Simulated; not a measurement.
**TiB4: from a guess to a relaxed structure**

The task: take a trial cell of TiB4 to zero force and stress.

Program: an electronic-structure code. Level of theory: DFT PBE, scalar-relativistic, plane waves, PAW. These are calculated values, not measurements.

## (1) The system as given

The structure is cubic, space group I-43m (No. 217). Conventional cell: a = 4.842 Å, b = 4.842 Å, c = 4.842 Å, α = 90.00°, β = 90.00°, γ = 90.00°. Around Ti (site symmetry -43m) lie 4 B at 1.47 Å. B (site symmetry 3m) has 1 Ti at 1.47 Å as nearest neighbours.

Structure file:

```
Ti B
1.0
    -2.42103    2.42103    2.42103
     2.42103   -2.42103    2.42103
     2.42103    2.42103   -2.42103
Ti B
1 4
Direct
  0.00000 0.00000 0.00000
  0.34960 0.34960 0.34960
  0.65040 0.00000 0.00000
  0.00000 0.00000 0.65040
  0.00000 0.65040 0.00000
```

The cell is invented: species swapped into a database cell of GeF4 (I-43m, No. 217), with Ti on the Ge sites and B on the F sites. Lengths come from tabulated atomic sizes and are only a guess.

## (2) A first look at the guess

The input, input.yaml:

```yaml
crystal:
  lattice:
    - [-2.42103496, 2.42103496, 2.42103496]
    - [2.42103496, -2.42103496, 2.42103496]
    - [2.42103496, 2.42103496, -2.42103496]
  atoms:
    - { symbol: Ti, position: [0.0, 0.0, 0.0] }
    - { symbol: B, position: [0.34959999, 0.34959999, 0.34959999] }
    - { symbol: B, position: [0.65040001, 0.0, 0.0] }
    - { symbol: B, position: [0.0, 0.0, 0.65040001] }
    - { symbol: B, position: [0.0, 0.65040001, 0.0] }
basis:
  ecutwfc: 420
kpoints:
  mp_grid: { grid: [6, 6, 6] }
hamiltonian:
  xc: pbe
scf:
  occupations: { method: gaussian, width: 0.1 }
  lower_state_search: "off"
output:
  forces: true
  stress: true
  eigenvalues: true
```

On the command line:

```bash
$ dft run input.yaml --threads 1 --pin off --max-ram 2560MiB --backend cpu --events-out ev --progress --plain --runs-dir out
```

The program printed, shortened:

```text
[...]
SCF converged after 6 iterations
Free energy (F): -3095.144160 eV
[...]
E sigma→0 (E₀):  -3095.136996 eV
Entropy (-TS):   -0.014329 eV (-2.866 meV/atom)
Fermi energy:    6.902941 eV
[...]
--- Forces (eV/Å), atoms counted from 1 ---
  atom   1  Ti     0.00000000     0.00000000    -0.00000000
  atom   2  B      8.94575778     8.94575778     8.94575778
  atom   3  B      8.94575778    -8.94575778    -8.94575778
  atom   4  B     -8.94575778    -8.94575778     8.94575778
  atom   5  B     -8.94575778     8.94575778    -8.94575778
[...]
--- Stress (GPa, compression-positive) ---
       65.777454      -0.000000      -0.000000
        0.000000      65.777454      -0.000000
       -0.000000      -0.000000      65.777454
  P = ⅓ Tr σ = 65.7775 GPa (657.775 kbar)
--- Band table (eV; the first three rows and the last of 16) ---
  k-point 0: bands = ["-46.8714", "-24.1723", "-24.1723", "-24.1723", "-2.1600", "3.8558", "3.8558", "3.8558", "5.4028", "5.4028", "7.7644", "7.7644", "7.7644", "8.3195", "8.3195", "8.3195", "9.8551"]
[...]
```

Run time: 1.9 s. Hardware: 1 thread of Arm Neoverse V1, shared host; peak memory 0.3 GiB.

The probe gives pressure 65.8 GPa, largest force 15.49 eV/Å, gap on this mesh none (metal). A cheap, loose relaxation comes first.

## (3) Coarse relaxation

input.yaml, as its differences from that of step 2:

```diff
@@ -24 +24,6 @@
   eigenvalues: true
+relax:
+  adjacent_minimum: "off"
+  f_tol: 0.04
+  max_steps: 70
+  cell: { stress_tol: 0.4 }
```

On the command line:

```bash
$ dft run input.yaml --threads 1 --pin off --max-ram 2560MiB --backend cpu --events-out ev --progress --plain --runs-dir out
```

The program printed:

```text
Warning: RAYON_NUM_THREADS=1 ignored (pool sized by the plan → 1); use --threads N
Engine: dft, aarch64-unknown-linux-gnu
Pseudopotentials: kind: paw
Pseudopotential: Ti, paw, valence charge 12, recommended cutoff 420 eV (normal), Ti.paw
Pseudopotential: B, paw, valence charge 3, recommended cutoff 420 eV (normal), B.paw
Functional definition: PBE
  parameter kappa = 0.804
  parameter beta = 0.06672455060314922
  exchange = pbe_x(kappa = kappa, mu = beta*pi^2/3)
  correlation = pbe_c(beta = beta)
Crystal: 5 atoms, lattice volume = 56.763 Å³
Basis set: ecut = 420 eV, 1061 PW (Γ), exchange–correlation on 60×60×60 points (8 copies of the dense FFT grid, shifted against one another)
Bands: 17, of which v1, the nominal top of the filled ones, is band 12 counted from 1 (11 counted from 0)
Symmetry: 24 space group operations
Space group: I-43m (ITA 217), of the structure as read, at distance tolerance 3.8e-5 Å
k-points: 16 of 216 (time reversal used)
Non-local potential: Ti, projectors of the file, l = 0: 3, l = 1: 2, l = 2: 3, l = 3: 1
Non-local potential: B, projectors of the file, l = 0: 2, l = 1: 2, l = 2: 1
PAW form: soft (Blöchl's): semilocal exchange-correlation on the pseudo side does not see the compensation charge
PAW one-centre angular grid: Ti, 590 points (default); XC on 64 Gauss nodes
PAW one-centre angular grid: B, 110 points (default); XC on 64 Gauss nodes
Initial density: superposition of atomic densities (neutral atoms: chi_scale 0, normalization atom), corrected by the library's trained network
Initial wavefunctions: pseudopotential atomic-orbital guess
Functional: x = pbe(κ = 0.804, μ = 0.2195149727645171), c = pbe(β = 0.06672455060314922)
SCF iter   1: F=—  HF=-3095.744452 eV  |F-HF|=—  |Δ(HF+E_count)|=         —  Δρ=6.89e-2  dr2=4.09e0  ethr=1.77e-3  ⟨swp⟩=6.0  Hψ=1412  notcnv=0
preconditioner: auto → none  [insulator: Δε(μ)=0.157 eV  Ē_g=6.449 eV  σ=0.100 eV  W_gap=0.73  n_scr=12 (ndim 8)  ℏωp=19.7 eV  f_vac=0.000  D(μ)=1.15/eV (n_scr^D=12)  ε∞_Penn≈10.3]
SCF iter   2: F=—  HF=-3095.138117 eV  |F-HF|=—  |Δ(HF+E_count)|=   6.06e-1  Δρ=1.28e-2  dr2=5.65e-2  ethr=1.77e-3  ⟨swp⟩=3.6  Hψ=676  notcnv=0  defer=11
SCF iter   3: F=—  HF=-3095.141295 eV  |F-HF|=—  |Δ(HF+E_count)|=   3.18e-3  Δρ=4.96e-3  dr2=5.92e-3  ethr=2.36e-4  ⟨swp⟩=2.2  Hψ=447  notcnv=0  defer=11
SCF iter   4: F=—  HF=-3095.144130 eV  |F-HF|=—  |Δ(HF+E_count)|=   2.84e-3  Δρ=3.91e-4  dr2=4.17e-5  ethr=2.47e-5  ⟨swp⟩=2.5  Hψ=440  notcnv=0  defer=11
SCF iter   5: F=—  HF=-3095.144158 eV  |F-HF|=—  |Δ(HF+E_count)|=   2.82e-5  Δρ=6.92e-5  dr2=1.04e-6  ethr=1.74e-7  ⟨swp⟩=2.2  Hψ=443  notcnv=0  defer=10
SCF iter   6: F=-3095.144160 eV  HF=-3095.144160 eV  |F-HF|=7.30e-9  |Δ(HF+E_count)|=   1.51e-6  Δρ=6.73e-6  dr2=1.82e-8  ethr=4.17e-10  ⟨swp⟩=9.2  Hψ=1434  notcnv=0
SCF 1 converged in 6 iterations: F = -3095.144160 eV  dr2 = 1.82e-8
relax step   1: F+E_penalty+E_count = -3095.14415984 eV  Δ(F+E_penalty+E_count) = +0.000e0 eV  max|allowed force component| = 8.946e0 eV/Å  Δτ_max = 0.0000 Å  P = +65.777 GPa  Ω = 56.763 Å³  (6 SCF iters, dr2 threshold 1.00e-7 eV, accepted)
Crystal: 5 atoms, lattice volume = 48.810 Å³
Basis set: ecut = 420 eV, 959 PW (Γ), exchange–correlation on 60×60×60 points (8 copies of the dense FFT grid, shifted against one another)
Initial density: handed on by an earlier stage of this run
Initial wavefunctions: those handed on with the density
SCF iter   1: F=—  HF=-3102.453866 eV  |F-HF|=—  |Δ(HF+E_count)|=         —  Δρ=5.24e-2  dr2=1.76e0  ethr=3.10e-3  ⟨swp⟩=6.0  Hψ=1472  notcnv=0
preconditioner: auto → none  [insulator: Δε(μ)=0.114 eV  Ē_g=6.732 eV  σ=0.100 eV  W_gap=0.56  n_scr=12 (ndim 8)  ℏωp=21.3 eV  f_vac=0.000  D(μ)=1.82/eV (n_scr^D=12)  ε∞_Penn≈11.0]
SCF iter   2: F=—  HF=-3102.170291 eV  |F-HF|=—  |Δ(HF+E_count)|=   2.84e-1  Δρ=1.46e-2  dr2=8.25e-2  ethr=3.10e-3  ⟨swp⟩=2.1  Hψ=533  notcnv=0  defer=2
SCF iter   3: F=—  HF=-3102.164815 eV  |F-HF|=—  |Δ(HF+E_count)|=   5.48e-3  Δρ=3.48e-3  dr2=1.94e-3  ethr=3.44e-4  ⟨swp⟩=2.3  Hψ=447  notcnv=0  defer=2
SCF iter   4: F=—  HF=-3102.165662 eV  |F-HF|=—  |Δ(HF+E_count)|=   8.48e-4  Δρ=3.79e-4  dr2=5.63e-5  ethr=8.09e-6  ⟨swp⟩=2.2  Hψ=379  notcnv=0  defer=2
SCF iter   5: F=—  HF=-3102.165648 eV  |F-HF|=—  |Δ(HF+E_count)|=   1.37e-5  Δρ=4.82e-5  dr2=5.41e-7  ethr=2.34e-7  ⟨swp⟩=2.1  Hψ=459  notcnv=0  defer=2
SCF iter   6: F=-3102.165648 eV  HF=-3102.165649 eV  |F-HF|=2.26e-8  |Δ(HF+E_count)|=   8.13e-8  Δρ=6.84e-6  dr2=2.26e-8  ethr=2.08e-9  ⟨swp⟩=6.2  Hψ=1261  notcnv=0
SCF 2 converged in 6 iterations: F = -3102.165648 eV  dr2 = 2.26e-8
relax step   2: F+E_penalty+E_count = -3102.16564849 eV  Δ(F+E_penalty+E_count) = -7.021e0 eV  max|allowed force component| = 7.986e0 eV/Å  Δτ_max = 0.1784 Å  P = +65.958 GPa  Ω = 48.810 Å³  energy of the carried Pulay correction = +9.425e-3 eV  (6 SCF iters, dr2 threshold 5.00e-7 eV, accepted)
Crystal: 5 atoms, lattice volume = 51.822 Å³
SCF iter   1: F=—  HF=-3112.841497 eV  |F-HF|=—  |Δ(HF+E_count)|=         —  Δρ=9.21e-2  dr2=7.75e0  ethr=3.10e-3  ⟨swp⟩=6.0  Hψ=1534  notcnv=0
preconditioner: auto → Kerker (q_TF=auto, 2.400 Å⁻¹)  [metal: Δε(μ)=0.057 eV  Ē_g=6.763 eV  σ=0.100 eV  W_gap=0.30  n_scr=12 (ndim 8)  ℏωp=20.6 eV  f_vac=0.000  D(μ)=3.07/eV (n_scr^D=18)]
SCF iter   2: F=—  HF=-3111.392494 eV  |F-HF|=—  |Δ(HF+E_count)|=    1.45e0  Δρ=2.30e-2  dr2=1.67e-1  ethr=3.10e-3  ⟨swp⟩=3.1  Hψ=734  notcnv=0  defer=4
SCF iter   3: F=—  HF=-3111.327322 eV  |F-HF|=—  |Δ(HF+E_count)|=   6.52e-2  Δρ=1.19e-2  dr2=4.39e-2  ethr=6.94e-4  ⟨swp⟩=3.0  Hψ=543  notcnv=0  defer=4
SCF iter   4: F=—  HF=-3111.317416 eV  |F-HF|=—  |Δ(HF+E_count)|=   9.91e-3  Δρ=2.04e-3  dr2=1.76e-3  ethr=1.83e-4  ⟨swp⟩=2.0  Hψ=521  notcnv=0  defer=4
SCF iter   5: F=—  HF=-3111.318099 eV  |F-HF|=—  |Δ(HF+E_count)|=   6.82e-4  Δρ=4.46e-4  dr2=1.06e-4  ethr=7.33e-6  ⟨swp⟩=2.5  Hψ=397  notcnv=0  defer=4
SCF iter   6: F=—  HF=-3111.318153 eV  |F-HF|=—  |Δ(HF+E_count)|=   5.41e-5  Δρ=1.61e-4  dr2=2.17e-5  ethr=4.42e-7  ⟨swp⟩=2.1  Hψ=403  notcnv=0  defer=4
SCF iter   7: F=-3111.318151 eV  HF=-3111.318151 eV  |F-HF|=9.74e-8  |Δ(HF+E_count)|=   2.04e-6  Δρ=2.49e-5  dr2=3.22e-7  ethr=2.08e-9  ⟨swp⟩=5.8  Hψ=1511  notcnv=0
SCF 3 converged in 7 iterations: F = -3111.318151 eV  dr2 = 3.22e-7
relax step   3: F+E_penalty+E_count = -3111.31815065 eV  Δ(F+E_penalty+E_count) = -9.153e0 eV  max|allowed force component| = 4.582e0 eV/Å  Δτ_max = 0.1980 Å  P = +34.998 GPa  Ω = 51.822 Å³  energy of the carried Pulay correction = +5.693e-3 eV  (7 SCF iters, dr2 threshold 5.00e-7 eV, accepted)
Crystal: 5 atoms, lattice volume = 54.220 Å³
Basis set: ecut = 420 eV, 1055 PW (Γ), exchange–correlation on 60×60×60 points (8 copies of the dense FFT grid, shifted against one another)
SCF iter   1: F=—  HF=-3115.614730 eV  |F-HF|=—  |Δ(HF+E_count)|=         —  Δρ=4.68e-2  dr2=1.78e0  ethr=3.10e-3  ⟨swp⟩=6.6  Hψ=1541  notcnv=0
preconditioner: auto → Kerker (q_TF=auto, 2.382 Å⁻¹)  [metal: Δε(μ)=0.044 eV  Ē_g=6.734 eV  σ=0.100 eV  W_gap=0.25  n_scr=12 (ndim 8)  ℏωp=20.2 eV  f_vac=0.000  D(μ)=3.02/eV (n_scr^D=18)]
SCF iter   2: F=—  HF=-3115.300531 eV  |F-HF|=—  |Δ(HF+E_count)|=   3.14e-1  Δρ=1.54e-2  dr2=6.68e-2  ethr=3.10e-3  ⟨swp⟩=2.8  Hψ=632  notcnv=0  defer=6
SCF iter   3: F=—  HF=-3115.287244 eV  |F-HF|=—  |Δ(HF+E_count)|=   1.33e-2  Δρ=8.17e-3  dr2=1.88e-2  ethr=2.78e-4  ⟨swp⟩=2.7  Hψ=435  notcnv=0  defer=6
SCF iter   4: F=—  HF=-3115.285566 eV  |F-HF|=—  |Δ(HF+E_count)|=   1.68e-3  Δρ=1.01e-3  dr2=3.39e-4  ethr=7.81e-5  ⟨swp⟩=2.9  Hψ=521  notcnv=0  defer=6
SCF iter   5: F=—  HF=-3115.285722 eV  |F-HF|=—  |Δ(HF+E_count)|=   1.57e-4  Δρ=1.93e-4  dr2=2.31e-5  ethr=1.41e-6  ⟨swp⟩=2.1  Hψ=408  notcnv=0  defer=6
SCF iter   6: F=—  HF=-3115.285738 eV  |F-HF|=—  |Δ(HF+E_count)|=   1.55e-5  Δρ=3.77e-5  dr2=7.39e-7  ethr=9.65e-8  ⟨swp⟩=2.1  Hψ=386  notcnv=0  defer=6
SCF iter   7: F=-3115.285738 eV  HF=-3115.285738 eV  |F-HF|=3.49e-9  |Δ(HF+E_count)|=   4.95e-7  Δρ=7.71e-6  dr2=2.89e-8  ethr=2.08e-9  ⟨swp⟩=6.7  Hψ=1234  notcnv=0
SCF 4 converged in 7 iterations: F = -3115.285738 eV  dr2 = 2.89e-8
relax step   4: F+E_penalty+E_count = -3115.28573845 eV  Δ(F+E_penalty+E_count) = -3.968e0 eV  max|allowed force component| = 9.806e-1 eV/Å  Δτ_max = 0.1949 Å  P = +13.776 GPa  Ω = 54.220 Å³  energy of the carried Pulay correction = +2.866e-3 eV  (7 SCF iters, dr2 threshold 5.00e-7 eV, accepted)
Crystal: 5 atoms, lattice volume = 62.268 Å³
Basis set: ecut = 420 eV, 1205 PW (Γ), exchange–correlation on 60×60×60 points (8 copies of the dense FFT grid, shifted against one another)
iter 1 solved again at ethr=2.07e-3 eV; its pass at ethr=3.10e-3 eV (dr2=4.96e-1 eV) is discarded
SCF iter   1: F=—  HF=-3115.720724 eV  |F-HF|=—  |Δ(HF+E_count)|=         —  Δρ=2.11e-2  dr2=4.93e-1  ethr=2.07e-3  ⟨swp⟩=1.0  Hψ=1706  notcnv=0
preconditioner: auto → Kerker (q_TF=auto, 2.327 Å⁻¹)  [metal: Δε(μ)=0.072 eV  Ē_g=6.175 eV  σ=0.100 eV  W_gap=0.37  n_scr=12 (ndim 8)  ℏωp=18.8 eV  f_vac=0.000  D(μ)=3.62/eV (n_scr^D=42)]
SCF iter   2: F=—  HF=-3115.646056 eV  |F-HF|=—  |Δ(HF+E_count)|=   7.47e-2  Δρ=8.28e-3  dr2=4.40e-2  ethr=2.05e-3  ⟨swp⟩=2.4  Hψ=444  notcnv=0
SCF iter   3: F=—  HF=-3115.639519 eV  |F-HF|=—  |Δ(HF+E_count)|=   6.54e-3  Δρ=4.69e-3  dr2=2.20e-2  ethr=1.83e-4  ⟨swp⟩=2.4  Hψ=461  notcnv=0  defer=2
SCF iter   4: F=—  HF=-3115.637320 eV  |F-HF|=—  |Δ(HF+E_count)|=   2.20e-3  Δρ=1.14e-3  dr2=8.41e-4  ethr=9.18e-5  ⟨swp⟩=2.7  Hψ=434  notcnv=0  defer=2
SCF iter   5: F=—  HF=-3115.637916 eV  |F-HF|=—  |Δ(HF+E_count)|=   5.96e-4  Δρ=2.32e-4  dr2=3.42e-5  ethr=3.50e-6  ⟨swp⟩=2.0  Hψ=405  notcnv=0  defer=2
SCF iter   6: F=—  HF=-3115.637955 eV  |F-HF|=—  |Δ(HF+E_count)|=   3.88e-5  Δρ=3.09e-5  dr2=4.11e-7  ethr=2.08e-9  ⟨swp⟩=5.0  Hψ=1533  notcnv=0
SCF iter   7: F=-3115.637956 eV  HF=-3115.637956 eV  |F-HF|=6.98e-9  |Δ(HF+E_count)|=   1.04e-6  Δρ=9.29e-6  dr2=6.33e-8  ethr=1.71e-9  ⟨swp⟩=2.8  Hψ=982  notcnv=0
SCF 5 converged in 7 iterations: F = -3115.637956 eV  dr2 = 6.33e-8
relax step   5: F+E_penalty+E_count = -3115.63795601 eV  Δ(F+E_penalty+E_count) = -3.522e-1 eV  max|allowed force component| = 4.533e-3 eV/Å  Δτ_max = 0.0591 Å  P = -4.628 GPa  Ω = 62.268 Å³  energy of the carried Pulay correction = -5.787e-3 eV  (7 SCF iters, dr2 threshold 5.00e-7 eV, accepted)
Crystal: 5 atoms, lattice volume = 59.512 Å³
Basis set: ecut = 420 eV, 1157 PW (Γ), exchange–correlation on 60×60×60 points (8 copies of the dense FFT grid, shifted against one another)
iter 1 solved again at ethr=1.27e-4 eV; its pass at ethr=3.10e-3 eV (dr2=3.06e-2 eV) is discarded
SCF iter   1: F=—  HF=-3115.685877 eV  |F-HF|=—  |Δ(HF+E_count)|=         —  Δρ=5.18e-3  dr2=3.06e-2  ethr=1.27e-4  ⟨swp⟩=1.1  Hψ=1703  notcnv=0
preconditioner: auto → Kerker (q_TF=auto, 2.345 Å⁻¹)  [metal: Δε(μ)=0.011 eV  Ē_g=6.292 eV  σ=0.100 eV  W_gap=0.06  n_scr=12 (ndim 8)  ℏωp=19.3 eV  f_vac=0.000  D(μ)=4.27/eV (n_scr^D=42)]
SCF iter   2: F=—  HF=-3115.680980 eV  |F-HF|=—  |Δ(HF+E_count)|=   4.90e-3  Δρ=2.04e-3  dr2=3.24e-3  ethr=1.27e-4  ⟨swp⟩=2.1  Hψ=428  notcnv=0
SCF iter   3: F=—  HF=-3115.680339 eV  |F-HF|=—  |Δ(HF+E_count)|=   6.41e-4  Δρ=1.19e-3  dr2=1.67e-3  ethr=1.35e-5  ⟨swp⟩=2.2  Hψ=347  notcnv=0
SCF iter   4: F=—  HF=-3115.680028 eV  |F-HF|=—  |Δ(HF+E_count)|=   3.11e-4  Δρ=3.02e-4  dr2=4.85e-5  ethr=6.97e-6  ⟨swp⟩=2.4  Hψ=390  notcnv=0
SCF iter   5: F=—  HF=-3115.680077 eV  |F-HF|=—  |Δ(HF+E_count)|=   4.88e-5  Δρ=4.26e-5  dr2=1.09e-6  ethr=2.02e-7  ⟨swp⟩=2.1  Hψ=398  notcnv=0
SCF iter   6: F=-3115.680078 eV  HF=-3115.680078 eV  |F-HF|=1.11e-8  |Δ(HF+E_count)|=   1.62e-6  Δρ=1.39e-5  dr2=9.54e-8  ethr=2.08e-9  ⟨swp⟩=5.4  Hψ=1224  notcnv=0
SCF 6 converged in 6 iterations: F = -3115.680078 eV  dr2 = 9.54e-8
relax step   6: F+E_penalty+E_count = -3115.68007835 eV  Δ(F+E_penalty+E_count) = -4.212e-2 eV  max|allowed force component| = 4.116e-4 eV/Å  Δτ_max = 0.0003 Å  P = +0.217 GPa  Ω = 59.512 Å³  energy of the carried Pulay correction = -2.959e-3 eV  (6 SCF iters, dr2 threshold 5.00e-7 eV, accepted)
Initial wavefunctions: pseudopotential atomic-orbital guess (no wavefunctions were taken with the density)
iter 1 solved again at ethr=5.49e-8 eV; its pass at ethr=3.10e-3 eV (dr2=1.32e-5 eV) is discarded
SCF iter   1: F=—  HF=-3115.682572 eV  |F-HF|=—  |Δ(HF+E_count)|=         —  Δρ=2.07e-4  dr2=9.22e-7  ethr=5.49e-8  ⟨swp⟩=2.9  Hψ=1893  notcnv=0
preconditioner: auto → Kerker (q_TF=auto, 2.345 Å⁻¹)  [metal: Δε(μ)=0.018 eV  Ē_g=6.286 eV  σ=0.100 eV  W_gap=0.10  n_scr=12 (ndim 8)  ℏωp=19.3 eV  f_vac=0.000  D(μ)=4.08/eV (n_scr^D=42)]
SCF iter   2: F=—  HF=-3115.682695 eV  |F-HF|=—  |Δ(HF+E_count)|=   1.23e-4  Δρ=1.07e-4  dr2=3.06e-7  ethr=3.84e-9  ⟨swp⟩=2.4  Hψ=418  notcnv=0
SCF iter   3: F=—  HF=-3115.682733 eV  |F-HF|=—  |Δ(HF+E_count)|=   3.70e-5  Δρ=1.15e-5  dr2=9.04e-8  ethr=1.28e-9  ⟨swp⟩=2.0  Hψ=404  notcnv=0
SCF iter   4: F=-3115.682733 eV  HF=-3115.682733 eV  |F-HF|=8.71e-9  |Δ(HF+E_count)|=   2.09e-8  Δρ=2.45e-6  dr2=1.42e-9  ethr=1.33e-11  ⟨swp⟩=3.6  Hψ=1185  notcnv=0
SCF 7 converged in 4 iterations: F = -3115.682733 eV  dr2 = 1.42e-9
relax step   7: F+E_penalty+E_count = -3115.68273253 eV  Δ(F+E_penalty+E_count) = -2.654e-3 eV  max|allowed force component| = 4.115e-4 eV/Å  Δτ_max = 0.0000 Å  P = +0.218 GPa  Ω = 59.512 Å³  stress off target by 2.18e-1 GPa  SCF on the basis re-selected at this cell (its energy is not comparable with the rows above)  (4 SCF iters)
basis re-selected at this cell: Δ(F+E_penalty+E_count) = -2.654e-3 eV, ΔP = +0.001 GPa vs the last step (what re-selecting the basis moved, of the pressure what is left beyond the Pulay correction that the steps carried, after the strain that the cell walked since its last selection, with what the two solves' SCF thresholds leave and, on support functions, any second-order correction that the steps lacked; it is no measure of the basis error at this ecutwfc). This SCF's stress stands 2.18e-1 GPa from its target on what of the cell is left free (relax.cell.stress_tol is 4.00e-1 GPa) and its largest allowed force component is 4.11e-4 eV/Å (relax.f_tol is 4.00e-2 eV/Å): within both
SCF converged after 4 iterations
Free energy (F): -3115.682733 eV
Harris-Foulkes:  -3115.682733 eV  (|F-HF|=8.71e-9)
Internal energy: -3115.662318 eV  (E = F + TS)
E sigma→0 (E₀):  -3115.672525 eV
Entropy (-TS):   -0.020415 eV (-4.083 meV/atom)
Fermi energy:    6.467853 eV
--- Per-component energies (eV) ---
  E_band       = -187.253940
  E_kinetic    = 440.824818
  E_local      = -1361.635535  (includes V_loc(G=0)·N_el)
  E_nonlocal   = 60.277410
  E_hartree    = 559.575581
  E_xc         = -217.417540
  E_vxc        = -263.359047  (∫ρ·V_xc dr)
  E_paw        = -1362.224341  (= ΣΔE_a)
  E_vpaw       = -182.513734  (= ΣTr[D̂ρ^β])
  E_aug_tail   = 0.000101  (compensation charges beyond the density's cutoff)
  E_ewald      = -1235.062812
  E_smearing   = -0.020415  (= −TS)
  E_closure    = 0.000000  (closes the sum)
  Σ components = -3115.682733   (vs F -3115.682733, Δ=0.00e0)
--- Forces (eV/Å), atoms counted from 1 ---
  atom   1  Ti    -0.00000000     0.00000000    -0.00000000
  atom   2  B      0.00041147     0.00041147     0.00041147
  atom   3  B      0.00041147    -0.00041147    -0.00041147
  atom   4  B     -0.00041147    -0.00041147     0.00041147
  atom   5  B     -0.00041147     0.00041147    -0.00041147
  max |Σ_I F_I| component: 1.63e-19 eV/Å
--- Stress (GPa, compression-positive) ---
        0.217514      -0.000000      -0.000000
        0.000000       0.217514       0.000000
       -0.000000       0.000000       0.217514
  P = ⅓ Tr σ = 0.2175 GPa (2.175 kbar)
--- Band table (eV; the first three rows and the last of 16) ---
  k-point 0: bands = ["-47.9090", "-24.3569", "-24.3569", "-24.3569", "-3.0722", "3.5662", "3.5662", "3.5662", "6.2008", "6.2008", "6.2008", "6.2938", "6.2938", "6.2938", "8.7688", "8.7688", "13.5476"]
  k-point 1: bands = ["-47.9090", "-24.3577", "-24.3567", "-24.3566", "-2.7621", "2.8220", "3.0662", "3.6070", "5.6550", "6.0066", "6.2465", "6.2647", "6.3904", "7.1656", "8.9960", "9.5707", "12.6208"]
  k-point 2: bands = ["-47.9091", "-24.3593", "-24.3564", "-24.3559", "-1.8660", "1.2427", "2.4450", "3.7163", "4.6789", "5.6821", "6.1230", "6.5654", "6.7043", "9.0331", "9.1205", "10.4013", "11.8549"]
  k-point 15: bands = ["-47.9095", "-24.3561", "-24.3561", "-24.3561", "1.5449", "1.5449", "1.5449", "2.4567", "2.4567", "3.1318", "5.2631", "5.2631", "5.2631", "10.0166", "11.8684", "11.8684", "12.3481"]
--- Relaxed structure (6 steps of the walk, 6 accepted, 1 SCFs on fresh bases) ---
  F+E_penalty+E_count = -3115.68273253 eV   max|allowed force component| = 4.115e-4 eV/Å   (the final SCF, on the basis selected at the relaxed cell)
  cell:  # Å, volume = 59.5125 Å³
    - [-2.4595145416100994, 2.459514541610099, 2.459514541610099]
    - [2.4595145416100994, -2.459514541610099, 2.459514541610099]
    - [2.4595145416100994, 2.459514541610099, -2.459514541610099]
  atoms:
    - { symbol: Ti, position: [2.0084991848269252e-18, 8.631844322751158e-19, 3.3586942890075946e-21] }
    - { symbol: B, position: [0.49999277716964186, 0.49999277716964186, 0.49999277716964186] }
    - { symbol: B, position: [0.500007222830358, -5.551115123125783e-17, -5.551115123125783e-17] }
    - { symbol: B, position: [5.551115123125783e-17, 5.551115123125783e-17, 0.5000072228303581] }
    - { symbol: B, position: [0.0, 0.5000072228303581, 0.0] }
```

Wall time 16 s (1 thread of Arm Neoverse V1, shared host); peak memory 0.32 GiB.

Relaxation path:

```
step  E - E(step 1) (eV/cell)  largest force component (eV/Å)  pressure (GPa)  volume (Å³)
   1                   0.0000                          8.9458           65.78        56.76
   2                  -7.0215                          7.9860           65.96        48.81
   3                 -16.1740                          4.5819           35.00        51.82
   4                 -20.1416                          0.9806           13.78        54.22
   5                 -20.4938                          0.0045           -4.63        62.27
   6                 -20.5359                          0.0004            0.22        59.51
   7                 -20.5386                          0.0004            0.22        59.51
```

Step 1 is the start. Step 7 repeats the geometry before it on a plane-wave basis chosen anew for that cell, so its energy need not be comparable with the rows above.

Lengths and angles in the start's conventional setting:

|  | before | after | change |
| --- | --- | --- | --- |
| a (Å) | 4.842 | 4.919 | +1.6 % |
| b (Å) | 4.842 | 4.919 | +1.6 % |
| c (Å) | 4.842 | 4.919 | +1.6 % |
| volume (Å³/atom) | 11.35 | 11.90 | +4.8 % |
| shortest distance (Å) | 1.466 | 2.130 | +45.3 % |
| space group (0.01 Å) | I-43m | Im-3m | changed |

(Part 1 of 2 ends here.)
